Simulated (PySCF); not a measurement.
# C6H6N2: runs on many settings

Which settings matter for C6H6N2 (`C#CCn1cccn1`)?

The runs use PySCF 2.14.0, with density-fitted response routines of our own; the level of theory stands in each step. All values are computed, except where a source is named. Atoms are numbered from 0 throughout.

## (1) The molecule as given

14 atoms, charge 0, multiplicity 1; geometry from: GFN2-xTB.

Bonds of the start (Å): C0–C1 1.20, C1–C2 1.45, C2–N3 1.44, N3–C4 1.35, C4–C5 1.38, C5–C6 1.40, C6–N7 1.32, N7–N3 1.33, C0–H8 1.05, C2–H9 1.09, C2–H10 1.10, C4–H11 1.07, C5–H12 1.07, C6–H13 1.07.

## (2) Shielding tensors: PBE0/pcSseg-1

The job: settings as JSON, then the geometry in Å.

```
{"job": {"kind": "nmr", "xc": "PBE0", "basis": "pcSseg-1"}, "charge": 0, "multiplicity": 1}
C     -2.974798     0.738343     0.125123
C     -2.123113    -0.091127    -0.007234
C     -1.052412    -1.062264    -0.144091
N      0.239733    -0.423800    -0.132086
C      0.743956     0.393946     0.812931
C      2.003725     0.751848     0.393796
C      2.166652     0.089145    -0.829873
N      1.092068    -0.613337    -1.131712
H     -3.736361     1.451910     0.231349
H     -1.138672    -1.585747    -1.101114
H     -1.118801    -1.794571     0.672181
H      0.182834     0.657863     1.686685
H      2.702778     1.392259     0.890757
H      3.011734     0.095059    -1.488878
```

Level: GIAO PBE0/pcSseg-1 NMR shielding, non-relativistic, gas phase.

Started as:

```sh
> OMP_NUM_THREADS=1 python probes_run.py task.json out
```

This one command runs all jobs of the session in turn.

Output:

```text
coarse grid: 12360 points
cycle   1  E = -341.0981223969  dE =  1.601e+00  |g| = 5.091e-01  |ddm| = 3.693e+00
cycle   2  E = -341.0302135043  dE =  6.791e-02  |g| = 7.628e-01  |ddm| = 1.213e+00
cycle   3  E = -341.1549513452  dE = -1.247e-01  |g| = 1.640e-01  |ddm| = 7.222e-01
cycle   4  E = -341.1607680957  dE = -5.817e-03  |g| = 6.196e-02  |ddm| = 1.754e-01
cycle   5  E = -341.1615288850  dE = -7.608e-04  |g| = 2.658e-02  |ddm| = 5.103e-02
cycle   6  E = -341.1616868763  dE = -1.580e-04  |g| = 5.436e-03  |ddm| = 2.267e-02
cycle   7  E = -341.1616933418  dE = -6.466e-06  |g| = 1.637e-03  |ddm| = 5.391e-03
final grid: 121464 points
cycle   8  E = -341.2075571280  dE = -3.270e-05  |g| = 6.964e-03  |ddm| = 3.788e-02
cycle   9  E = -341.2075494979  dE =  7.630e-06  |g| = 9.243e-03  |ddm| = 1.521e-02
cycle  10  E = -341.2075681894  dE = -1.869e-05  |g| = 2.275e-03  |ddm| = 8.623e-03
cycle  11  E = -341.2075693834  dE = -1.194e-06  |g| = 3.742e-04  |ddm| = 2.008e-03
cycle  12  E = -341.2075694068  dE = -2.339e-08  |g| = 2.100e-04  |ddm| = 3.806e-04
cycle  13  E = -341.2075694166  dE = -9.793e-09  |g| = 5.471e-05  |ddm| = 1.634e-04
cycle  14  E = -341.2075694173  dE = -6.705e-10  |g| = 1.679e-05  |ddm| = 5.161e-05
converged SCF energy = -341.2075694173

GIAO shielding tensors (ppm)
atom      isotropic    diamagn.    paramagn.     s11        s22        s33       span
  0 C      105.799     256.142    -150.343     35.683     38.825    242.888    207.206
  1 C      102.568     265.585    -163.017      2.099      8.929    296.675    294.577
  2 C      143.360     242.062     -98.702    122.169    133.300    174.611     52.442
  3 N       35.862     330.106    -294.244    -74.733     58.678    123.641    198.374
  4 C       54.871     252.131    -197.259    -23.480     44.289    143.806    167.286
  5 C       73.483     260.232    -186.750     -3.989     65.006    159.430    163.418
  6 C       45.187     251.784    -206.597    -41.779     43.383    133.956    175.735
  7 N      -81.522     321.319    -402.841   -305.359    -85.821    146.615    451.974
  8 H       29.843      33.506      -3.663     24.764     25.158     39.606     14.843
  9 H       26.503      26.526      -0.023     21.230     26.788     31.490     10.260
 10 H       26.758      26.420       0.338     22.931     25.555     31.787      8.856
 11 H       23.986      32.614      -8.628     21.097     23.439     27.423      6.326
 12 H       25.169      31.926      -6.757     23.064     25.516     26.928      3.864
 13 H       24.212      29.973      -5.761     21.785     25.030     25.822      4.037
```

Wall time 31 s (1 thread of Arm Neoverse N1, shared host); peak memory 0.73 GiB.

The references, computed at this level on geometries of the same kind, shield at (ppm): ¹H TMS 31.72, ¹³C TMS 186.9, ¹⁵N NH3 267.7. Their shielding less the atom's gives the shift. The references are single molecules in the gas phase, so shifts against H2O, NH3, PH3, H3PO4 or CFCl3 are not on the usual liquid scales and can be off by tens of ppm. Atoms listed in one row are averaged.

```csv
atoms,environment,σ (ppm),δ (ppm),δ scaled to CDCl3
C6,aromatic CH next to a ring nitrogen,45.2,141.7,136.4
C4,aromatic CH next to a ring nitrogen,54.9,132.1,127.0
C5,aromatic CH,73.5,113.4,108.8
C1,alkyne carbon,102.6,84.4,80.4
C0,terminal alkyne carbon,105.8,81.1,77.3
C2,propargylic sp3 CH2 bonded to N,143.4,43.6,40.6
H11,hydrogen on an aromatic CH next to a ring nitrogen,23.99,7.73,7.39
H13,hydrogen on an aromatic CH next to a ring nitrogen,24.21,7.50,7.18
H12,hydrogen on an aromatic CH,25.17,6.55,6.28
"H9, H10",hydrogen on a propargylic sp3 CH2 bonded to N,26.63,5.09,4.90
H8,hydrogen on a terminal alkyne carbon,29.84,1.87,1.87
N7,pyridine-type nitrogen of an azole,-81.5,349.3,–
N3,pyrrole-type ring nitrogen,35.9,231.9,–
```

The scaled column applies a straight-line fit of computed shieldings to shifts measured in CDCl3 (root-mean-square error 0.16 ppm for H, 1.9 ppm for C).

Charges from the same density, by scheme (e):

```csv
atoms,Mulliken,IAO,Hirshfeld,ESP fit
C0,-0.32,-0.22,-0.10,-0.58
C1,0.08,-0.04,-0.04,0.21
C2,0.17,-0.17,0.01,-0.30
N3,-0.45,0.04,0.04,0.47
C4,0.26,-0.11,-0.02,-0.14
C5,-0.31,-0.25,-0.10,-0.47
C6,0.14,-0.08,-0.03,0.16
N7,-0.23,-0.26,-0.15,-0.55
```

Mayer bond orders: C0–C1 2.59, C1–C2 1.06, C2–N3 0.90, N3–C4 1.13, C4–C5 1.46, C5–C6 1.34, C6–N7 1.53, N7–N3 1.20.

Ring of atoms N3, C4, C5, C6, N7: NICS(0) -13.7, NICS(1) -12.1, NICS(1)zz -31.4 ppm (means of both faces).

## (3) TDDFT and polarisability: PBE0/def2-SVPD

Settings changed since step 2:

```diff
@@ -1,2 +1,2 @@
-{"job": {"kind": "nmr", "xc": "PBE0", "basis": "pcSseg-1"}, "charge": 0, "multiplicity": 1}
+{"job": {"kind": "uv", "xc": "PBE0", "basis": "def2-SVPD", "nstates": 6, "ntriplets": 2}, "charge": 0, "multiplicity": 1}
 C     -2.974798     0.738343     0.125123
```

Level: TDDFT PBE0/def2-SVPD, vertical, gas phase, core orbitals frozen in the response.

Output:

```text
coarse grid: 12360 points
cycle   1  E = -340.9102356107  dE =  1.526e+00  |g| = 4.911e-01  |ddm| = 8.764e+00
cycle   2  E = -340.8395476414  dE =  7.069e-02  |g| = 7.514e-01  |ddm| = 2.661e+00
cycle   3  E = -340.9650752512  dE = -1.255e-01  |g| = 1.563e-01  |ddm| = 1.178e+00
cycle   4  E = -340.9704985842  dE = -5.423e-03  |g| = 6.091e-02  |ddm| = 3.366e-01
cycle   5  E = -340.9712594259  dE = -7.608e-04  |g| = 2.576e-02  |ddm| = 1.221e-01
cycle   6  E = -340.9714119767  dE = -1.526e-04  |g| = 5.474e-03  |ddm| = 4.288e-02
cycle   7  E = -340.9714189135  dE = -6.937e-06  |g| = 1.491e-03  |ddm| = 1.275e-02
final grid: 121464 points
cycle   8  E = -341.0163134678  dE = -3.073e-05  |g| = 6.710e-03  |ddm| = 1.617e-01
cycle   9  E = -341.0163044842  dE =  8.984e-06  |g| = 9.279e-03  |ddm| = 3.981e-02
cycle  10  E = -341.0163242689  dE = -1.978e-05  |g| = 2.225e-03  |ddm| = 2.366e-02
cycle  11  E = -341.0163254450  dE = -1.176e-06  |g| = 3.643e-04  |ddm| = 4.157e-03
cycle  12  E = -341.0163254695  dE = -2.441e-08  |g| = 1.895e-04  |ddm| = 7.469e-04
cycle  13  E = -341.0163254775  dE = -8.048e-09  |g| = 5.212e-05  |ddm| = 3.690e-04
cycle  14  E = -341.0163254781  dE = -6.225e-10  |g| = 1.660e-05  |ddm| = 1.074e-04
converged SCF energy = -341.0163254781

Static polarisability (au): isotropic 78.445, principal 59.189 74.862 101.283

Singlet excitations
state   eV       nm        f      main configurations
  1   6.4176    193.2   0.07775   H-1->L 0.74
  2   6.5254    190.0   0.03788   H->L 0.68
  3   6.6271    187.1   0.01912   H-2->L 0.20, H-2->L+1 0.20, H->L 0.14
  4   6.8108    182.0   0.00553   H-2->L 0.39, H-3->L 0.39
  5   6.8562    180.8   0.00665   H-1->L+1 0.36, H->L+1 0.26, H->L+2 0.15
  6   6.9434    178.6   0.01418   H->L+1 0.63, H-1->L+1 0.27

Triplet excitations (Tamm-Dancoff, eV): 4.6831 5.2160
```

It took 54 s on 1 thread of Arm Neoverse N1, shared host; peak memory 0.85 GiB.

Frontier orbitals and where they lie:

```csv
orbital,eV,atoms
HOMO−3,-8.41,"N7 31 %, C0 21 %, C1 20 %"
HOMO−2,-8.25,"N7 33 %, C0 22 %, C1 21 %"
HOMO−1,-7.36,"N3 27 %, C6 27 %, C5 16 %"
HOMO,-7.26,"C4 28 %, N7 27 %, C5 23 %"
LUMO,0.13,"C4 16 %, N7 14 %, N3 13 %"
LUMO+1,0.62,"C0 29 %, C1 25 %, C2 10 %"
LUMO+2,0.71,"C0 20 %, C1 16 %, C2 12 %"
```

With each of the 6 states as a Gaussian band of 0.4 eV half-width at 1/e, the curve within the window shown has maxima at 190 nm (ε 5,700) L/(mol cm). Beyond the last state computed it falls off for lack of states. The curve at chosen wavelengths:

(nm, ε (L/mol/cm)): (171, 680), (173, 1041), (174, 1260), (176, 1776), (178, 2389), (179, 2725), (181, 3436), (182, 3797), (184, 4488), (186, 5074), (187, 5304), (189, 5600), (191, 5645), (192, 5571), (194, 5244), (196, 4721), (197, 4408), (199, 3723), (201, 3020), (202, 2681), (204, 2054), (205, 1774), (207, 1289), (209, 906), (210, 751), (212, 504)

Further results of this job:

```csv
property,computed
dipole moment (D),2.05
polarisability (Å³),11.62
HOMO–LUMO gap (eV),7.39
−ε(HOMO) (eV),7.26
```

## (4) Indirect couplings: PBE0/IGLO-II

Settings changed since step 3:

```diff
@@ -1,2 +1,2 @@
-{"job": {"kind": "uv", "xc": "PBE0", "basis": "def2-SVPD", "nstates": 6, "ntriplets": 2}, "charge": 0, "multiplicity": 1}
+{"job": {"kind": "j", "xc": "PBE0", "basis": "IGLO-II", "scf": {"conv": 1e-07}}, "charge": 0, "multiplicity": 1}
 C     -2.974798     0.738343     0.125123
```

Method: PBE0/IGLO-II indirect spin-spin coupling, non-relativistic, gas phase.

Output:

```text
final grid: 121464 points
cycle   1  E = -341.2636798746  dE =  1.597e+00  |g| = 5.272e-01  |ddm| = 3.287e+00
cycle   2  E = -341.1933929076  dE =  7.029e-02  |g| = 7.764e-01  |ddm| = 9.746e-01
cycle   3  E = -341.3204888271  dE = -1.271e-01  |g| = 1.725e-01  |ddm| = 6.060e-01
cycle   4  E = -341.3266188316  dE = -6.130e-03  |g| = 7.132e-02  |ddm| = 1.568e-01
cycle   5  E = -341.3276460659  dE = -1.027e-03  |g| = 2.871e-02  |ddm| = 4.962e-02
cycle   6  E = -341.3278274767  dE = -1.814e-04  |g| = 5.735e-03  |ddm| = 1.962e-02
cycle   7  E = -341.3278345650  dE = -7.088e-06  |g| = 1.742e-03  |ddm| = 4.718e-03
cycle   8  E = -341.3278352185  dE = -6.534e-07  |g| = 4.550e-04  |ddm| = 1.335e-03
cycle   9  E = -341.3278352507  dE = -3.221e-08  |g| = 2.039e-04  |ddm| = 4.777e-04
converged SCF energy = -341.3278352507

Indirect spin-spin couplings (Hz)
  i      j    bonds     total        FC       PSO       DSO        SD
  0 C    1 C    1    193.120   185.330     7.686     0.104         -
  0 C    2 C    2     13.101    13.373    -0.143    -0.129         -
  0 C    3 N    3     -1.577    -1.564    -0.022     0.013    -0.005
  0 C    7 N    4     -0.334    -0.345    -0.004     0.024    -0.009
  0 C    8 H    1    242.519   243.580    -1.535     0.474         -
  0 C    9 H    3      4.407     4.082     0.754    -0.428         -
  0 C   10 H    3      4.117     3.773     0.769    -0.424         -
  1 C    2 C    1     75.113    76.394    -1.530     0.249         -
  1 C    3 N    2      1.635     1.445     0.164    -0.034     0.060
  1 C    4 C    3      0.605     0.636    -0.068     0.037         -
  1 C    5 C    4     -0.191    -0.193     0.048    -0.045         -
  1 C    6 C    4      0.310     0.293     0.076    -0.059         -
  1 C    7 N    3     -1.147    -1.161    -0.018     0.016     0.016
  1 C    8 H    2     47.435    42.795     5.834    -1.194         -
  1 C    9 H    2    -12.829   -12.745    -0.026    -0.058         -
  1 C   10 H    2     -9.817    -9.714    -0.047    -0.055         -
  1 C   12 H    5     -0.219    -0.209     0.204    -0.214         -
  2 C    3 N    1    -18.092   -17.431     0.087    -0.136    -0.612
  2 C    4 C    2      5.029     5.339    -0.277    -0.033         -
  2 C    5 C    3      1.281     1.298     0.084    -0.101         -
  2 C    6 C    3      5.871     5.964     0.017    -0.111         -
  2 C    7 N    2    -10.276   -10.506     0.254     0.004    -0.028
  2 C    8 H    3      3.839     3.861     0.440    -0.461         -
  2 C    9 H    1    134.546   133.590    -0.071     1.026         -
  2 C   10 H    1    133.205   132.093     0.102     1.010         -
  2 C   11 H    3      1.058     1.080    -0.024     0.002         -
  2 C   12 H    4      0.263     0.298     0.368    -0.403         -
  2 C   13 H    4      0.267     0.303     0.375    -0.411         -
  3 N    4 C    1    -14.595   -17.978     3.914    -0.139    -0.392
  3 N    5 C    2     -6.900    -6.474    -0.084    -0.011    -0.331
  3 N    6 C    2     -1.550    -0.983     0.091    -0.006    -0.652
  3 N    7 N    1    -14.117   -11.310    -2.798     0.054    -0.063
  3 N    8 H    4      1.532     1.538    -0.078     0.083    -0.011
  3 N    9 H    2      3.463     3.613    -0.055    -0.055    -0.039
  3 N   10 H    2      1.630     1.678    -0.023    -0.039     0.014
  3 N   11 H    2     -3.661    -4.300     0.552     0.072     0.016
  3 N   12 H    3     -5.691    -5.693    -0.200     0.219    -0.018
  3 N   13 H    3     -8.789    -8.795    -0.175     0.250    -0.069
  4 C    5 C    1     70.709    76.945    -6.500     0.264         -
  4 C    6 C    2      2.082     2.284    -0.213     0.011         -
  4 C    7 N    2      0.956     0.852     1.129     0.021    -1.047
  4 C    9 H    3      4.581     4.682     0.432    -0.533         -
  4 C   10 H    3      0.535     0.642    -0.042    -0.066         -
  4 C   11 H    1    172.020   171.124    -0.224     1.120         -
  4 C   12 H    2      7.733     8.851    -0.726    -0.392         -
  4 C   13 H    3      4.564     4.820     0.356    -0.612         -
  5 C    6 C    1     52.352    57.679    -5.589     0.261         -
  5 C    7 N    2      2.319     1.563     0.341     0.016     0.399
  5 C   10 H    4     -0.352    -0.285     0.248    -0.315         -
  5 C   11 H    2      6.546     7.505    -0.496    -0.463         -
  5 C   12 H    1    163.680   162.612     0.131     0.937         -
  5 C   13 H    2      9.216    10.076    -0.427    -0.432         -
  6 C    7 N    1      0.396    -4.485     6.003    -0.097    -1.024
  6 C    8 H    6     -0.160    -0.106     0.150    -0.204         -
  6 C    9 H    4     -0.291    -0.245     0.308    -0.354         -
  6 C   11 H    3      8.370     8.617     0.358    -0.605         -
  6 C   12 H    2      3.808     4.783    -0.590    -0.385         -
  6 C   13 H    1    175.707   174.911    -0.237     1.034         -
  7 N    9 H    3     -1.840    -1.980     0.257    -0.123     0.006
  7 N   10 H    3     -0.795    -0.903    -0.012     0.130    -0.010
  7 N   11 H    3      0.480     0.176     0.075     0.279    -0.050
  7 N   12 H    3     -0.857    -1.056    -0.104     0.260     0.043
  7 N   13 H    2    -13.000   -14.088     0.941     0.141     0.006
  8 H    9 H    4     -4.249    -4.113     1.394    -1.529         -
  8 H   10 H    4     -3.923    -3.796     1.410    -1.537         -
  9 H   10 H    2    -18.111   -18.068     1.987    -2.030         -
  9 H   11 H    4     -0.220    -0.078     1.757    -1.899         -
  9 H   12 H    5      0.157     0.320     1.420    -1.582         -
 10 H   11 H    4     -0.531    -0.493    -0.332     0.293         -
 10 H   12 H    5     -0.414    -0.295     1.123    -1.242         -
 10 H   13 H    5     -0.431    -0.306     1.319    -1.444         -
 11 H   12 H    3      2.712     2.997     0.851    -1.136         -
 12 H   13 H    3      2.112     2.386     0.845    -1.119         -
```

Run time: 69 s. Hardware: 1 thread of Arm Neoverse N1, shared host; peak memory 0.86 GiB.

Couplings of 1 Hz or more over one to four bonds, nine at most for each number, with means over like pairs (isotopes 13C, 1H, 15N):

```csv
pair,bonds,J (Hz),Fermi contact (Hz),dihedral (°)
C0–H8,1,242.5,243.6,–
C0–C1,1,193.1,185.3,–
C6–H13,1,175.7,174.9,–
C4–H11,1,172.0,171.1,–
C5–H12,1,163.7,162.6,–
C2–H9,1,133.9,132.8,–
C1–C2,1,75.1,76.4,–
C4–C5,1,70.7,76.9,–
C5–C6,1,52.4,57.7,–
C1–H8,2,47.4,42.8,–
H9–H10,2,-18.1,-18.1,–
C0–C2,2,13.1,13.4,–
N7–H13,2,-13.0,-14.1,–
C1–H9,2,-11.3,-11.2,–
C2–N7,2,-10.3,-10.5,–
C5–H13,2,9.2,10.1,–
C4–H12,2,7.7,8.9,–
N3–C5,2,-6.9,-6.5,–
N3–H13,3,-8.8,-8.8,180
C6–H11,3,8.4,8.6,-180
C2–C6,3,5.9,6.0,-180
N3–H12,3,-5.7,-5.7,-180
C4–H13,3,4.6,4.8,-180
C0–H9,3,4.3,3.9,–
C2–H8,3,3.8,3.9,–
H11–H12,3,2.7,3.0,0
C4–H9,3,2.6,2.7,–
H8–H9,4,-4.1,-4.0,–
N3–H8,4,1.5,1.5,–
```

Means hide unlike values in this fixed geometry: C4–H9 from 0.5 to 4.6 Hz. They hold only if the pairs exchange fast.

The spin-dipole term was solved for some atoms only; pairs without it lack that part.

Quadrupole couplings from the field gradients of the same density:

```csv
atom,isotope,eQq/h (MHz),η
N7,14N,-4.842,0.64
N3,14N,-3.640,0.31
```

Shifts (PBE0/pcSseg-1, unscaled) and these couplings together give the proton spectrum at 400 MHz below.

¹H NMR δ 7.73 (d, J = 2.7 Hz, 1H), 7.50 (d, J = 2.1 Hz, 1H), 6.55 (t, J = 2.4 Hz, 1H), 5.09 (d, J = 4.1 Hz, 2H), 1.87 (t, J = 4.1 Hz, 1H). The letters are first-order; like nuclei with unlike couplings give more lines.

## (5) Nuclear shieldings: KT3/IGLO-II

Settings changed since step 4:

```diff
@@ -1,2 +1,2 @@
-{"job": {"kind": "j", "xc": "PBE0", "basis": "IGLO-II", "scf": {"conv": 1e-07}}, "charge": 0, "multiplicity": 1}
+{"job": {"kind": "nmr", "xc": "KT3", "basis": "IGLO-II", "pop": false, "scf": {"damp": 0.3}}, "charge": 0, "multiplicity": 1}
 C     -2.974798     0.738343     0.125123
```

Method: GIAO KT3/IGLO-II NMR shielding, non-relativistic, gas phase.

Output:

```text
damping 0.30 in the first 6 cycles
final grid: 121464 points
cycle   1  E = -347.1305779300  dE =  1.319e+00  |g| = 6.147e-01  |ddm| = 3.382e+00
cycle   2  E = -347.1467705445  dE = -1.619e-02  |g| = 5.712e-01  |ddm| = 9.363e-01
cycle   3  E = -347.0441870774  dE =  1.026e-01  |g| = 8.604e-01  |ddm| = 9.927e-01
cycle   4  E = -346.6843353023  dE =  3.599e-01  |g| = 1.471e+00  |ddm| = 1.579e+00
cycle   5  E = -345.6613596812  dE =  1.023e+00  |g| = 2.416e+00  |ddm| = 2.618e+00
cycle   6  E = -329.7648443102  dE =  1.590e+01  |g| = 7.986e+00  |ddm| = 1.141e+01
cycle   7  E = -256.0476154675  dE =  7.372e+01  |g| = 1.311e+01  |ddm| = 3.687e+01
cycle   8  E = -340.9141323093  dE = -8.487e+01  |g| = 4.303e+00  |ddm| = 3.688e+01
cycle   9  E = -332.8369477809  dE =  8.077e+00  |g| = 5.563e+00  |ddm| = 1.583e+01
cycle  10  E = -339.7149961657  dE = -6.878e+00  |g| = 3.912e+00  |ddm| = 1.227e+01
cycle  11  E = -341.3575126062  dE = -1.643e+00  |g| = 2.938e+00  |ddm| = 5.230e+00
cycle  12  E = -347.0502311259  dE = -5.693e+00  |g| = 7.921e-01  |ddm| = 3.876e+00
cycle  13  E = -346.7850594342  dE =  2.652e-01  |g| = 1.283e+00  |ddm| = 1.991e+00
cycle  14  E = -347.2027872755  dE = -4.177e-01  |g| = 2.579e-01  |ddm| = 1.250e+00
cycle  15  E = -347.2121366051  dE = -9.349e-03  |g| = 2.048e-01  |ddm| = 2.090e-01
cycle  16  E = -347.2210420043  dE = -8.905e-03  |g| = 1.289e-01  |ddm| = 1.698e-01
cycle  17  E = -347.2226978647  dE = -1.656e-03  |g| = 9.609e-02  |ddm| = 9.901e-02
cycle  18  E = -347.2250747328  dE = -2.377e-03  |g| = 4.257e-02  |ddm| = 8.236e-02
cycle  19  E = -347.2255326227  dE = -4.579e-04  |g| = 1.207e-02  |ddm| = 4.350e-02
cycle  20  E = -347.2255669344  dE = -3.431e-05  |g| = 2.490e-03  |ddm| = 9.176e-03
cycle  21  E = -347.2255681093  dE = -1.175e-06  |g| = 1.174e-03  |ddm| = 2.443e-03
cycle  22  E = -347.2255684243  dE = -3.149e-07  |g| = 2.196e-04  |ddm| = 8.970e-04
cycle  23  E = -347.2255684349  dE = -1.067e-08  |g| = 7.566e-05  |ddm| = 2.484e-04
cycle  24  E = -347.2255684363  dE = -1.406e-09  |g| = 2.074e-05  |ddm| = 8.079e-05
cycle  25  E = -347.2255684364  dE = -2.910e-11  |g| = 1.798e-05  |ddm| = 2.630e-05
converged SCF energy = -347.2255684364

GIAO shielding tensors (ppm)
atom      isotropic    diamagn.    paramagn.     s11        s22        s33       span
  0 C      122.589     266.293    -143.704     59.673     62.093    246.000    186.327
  1 C      116.092     271.825    -155.733     23.675     30.075    294.527    270.852
  2 C      145.561     247.837    -102.276    124.332    135.877    176.473     52.141
  3 N       53.100     327.460    -274.360    -42.573     74.957    126.915    169.488
  4 C       72.434     260.530    -188.095      2.999     66.026    148.278    145.279
  5 C       88.409     262.033    -173.623     18.585     83.446    163.197    144.612
  6 C       63.205     260.593    -197.387    -13.295     65.361    137.549    150.844
  7 N      -48.186     325.510    -373.696   -241.722    -52.752    149.916    391.638
  8 H       30.562      31.992      -1.430     25.705     26.102     39.877     14.172
  9 H       27.013      28.537      -1.524     21.919     27.534     31.585      9.666
 10 H       27.176      28.751      -1.575     23.337     26.260     31.932      8.596
 11 H       24.812      34.072      -9.261     22.194     24.419     27.822      5.628
 12 H       25.961      31.859      -5.898     24.162     26.180     27.541      3.379
 13 H       25.159      30.788      -5.629     23.074     25.713     26.690      3.616
```

Run time: 81 s. Hardware: 1 thread of Arm Neoverse N1, shared host; peak memory 0.72 GiB.

In short: δ C6 126.7, C4 117.5, C5 101.5, C1 73.9, H11 7.44, H13 7.09 ppm.

(Continued in part 2 of 2.)
